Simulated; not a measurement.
# BClH4OSi: rigid scan of one bond length from a Python script

How does the energy of BClH4OSi change as one bond is stretched? A script is to give a rigid scan of one bond length; the system is BClH4OSi.

Computed with the Python package of the program. Level of theory: Hartree-Fock/def2-SVP.

## Step 1: Starting point

Bond lengths: O1–B2 1.395 Å, B2–Si3 1.930 Å, Si3–Cl4 2.108 Å, O1–H5 0.989 Å, B2–H6 1.189 Å, Si3–H7 1.519 Å, Si3–H8 1.424 Å. Angles: O1–B2–Si3 118.4°, O1–B2–H6 120.4°, Si3–B2–H6 121.2°, B2–O1–H5 109.0°, B2–Si3–Cl4 110.0°, B2–Si3–H7 109.0°, B2–Si3–H8 111.9°, Cl4–Si3–H7 105.3°, Cl4–Si3–H8 111.9°, H7–Si3–H8 108.6°.

The script holds or builds the structure itself.

## Step 2: The script

scan.py reads:

```python
'''Stretching a bond of BClH4OSi, the rest held rigid.'''

import dft
import matplotlib.pyplot as plt
import numpy as np

BASIS_SET = 'def2-SVP'
FUNCTIONAL = 'hf'

system = (
    dft.Crystal.molecule()
    .atom('O', [-1.4678, 1.2207, 0.0365])
    .atom('B', [-0.2327, 0.7592, 0.4934])
    .atom('Si', [0.6767, -0.5986, -0.533])
    .atom('Cl', [1.0479, -2.2861, 0.6747])
    .atom('H', [-2.1845, 0.6652, 0.4311])
    .atom('H', [0.2449, 1.2029, 1.488])
    .atom('H', [2.0483, -0.0811, -0.9319])
    .atom('H', [-0.0407, -0.9393, -1.7146])
)

symbols = [site.symbol for site in system.cartesian_sites]
start = np.array([site.position_ang for site in system.cartesian_sites])
axis = (start[7] - start[2]) / np.linalg.norm(start[7] - start[2])
moving = [7]
lengths, energies = [1.21, 1.31, 1.42, 1.57, 1.78, 2.14, 2.56, 3.13], []
for length in lengths:
    xyz = start.copy()
    xyz[moving] += (length - np.linalg.norm(start[7] - start[2])) * axis
    point = dft.Crystal.molecule()
    for symbol, place in zip(symbols, xyz):
        point = point.atom(symbol, place.tolist())
    calc = point.calculation()
    calc = calc.basis(gaussian=BASIS_SET)
    calc = calc.functional(FUNCTIONAL).spin('collinear')
    summary = calc.run(threads=1, pin='off').report
    energies.append(summary['free_energy_ev'])
    print(f'r = {length:6.3f} A  E = {energies[-1]:.5f} eV  <S^2> = {abs(summary["mean_field"]["state"]["spin_squared"]):.3f}')

print('energy above the lowest point (eV):', [round(e - min(energies), 3) for e in energies])
plt.figure(figsize=(4.5, 3))
plt.plot(lengths, np.array(energies) - min(energies), 'o-')
plt.xlabel('bond length (A)')
plt.ylabel('E - E(min) (eV)')
plt.tight_layout()
plt.savefig('scan.png', dpi=100)
```

## Step 3: Running it

Command:

```sh
$ python scan.py
```

Standard output:

```text
r =  1.210 A  E = -23129.77329 eV  <S^2> = 0.000
r =  1.310 A  E = -23130.48359 eV  <S^2> = 0.000
r =  1.420 A  E = -23130.80678 eV  <S^2> = 0.000
r =  1.570 A  E = -23130.76943 eV  <S^2> = 0.000
r =  1.780 A  E = -23130.23939 eV  <S^2> = 0.000
r =  2.140 A  E = -23128.91465 eV  <S^2> = 0.000
r =  2.560 A  E = -23127.97643 eV  <S^2> = 0.668
r =  3.130 A  E = -23127.66251 eV  <S^2> = 0.929
energy above the lowest point (eV): [1.033, 0.323, 0.0, 0.037, 0.567, 1.892, 2.83, 3.144]
```

Wall time 17 s (1 thread of Arm Neoverse V1, shared host); peak memory 0.34 GiB.

## Step 4: What each run gave

From the records of these 8 runs:

```tsv
run	distance (Å)	energy from run 3 (eV)	<S²>	SCF cycles	CPU time (s)
1	1.21	1.0335	0.00	12	1.2
2	1.31	0.3232	0.00	12	1.2
3	1.42	0.0000	0.00	12	1.2
4	1.57	0.0373	0.00	12	1.2
5	1.78	0.5674	0.00	12	1.2
6	2.14	1.8921	0.00	51	2.7
7	2.56	2.8304	0.67	73	3.9
8	3.13	3.1443	0.93	43	3
```

## Step 5: Outcome

| quantity | value |
| --- | --- |
| runs compared | 8 |
| range of energy | 3.144 eV |
| lowest point, distance (Å) | 1.42 |

What this shows: The lowest point, at 1.42, lies inside the range. The ends stand 1.03 and 3.14 eV above it. The distance scanned is the script's pair 2, 7. <S²> moves from 0.00 to 0.93: along the scan the mean field breaks spin symmetry. The rest of the molecule is held rigid at a force-field or estimated start geometry, and the basis set is modest; single-reference methods fail as a bond breaks.
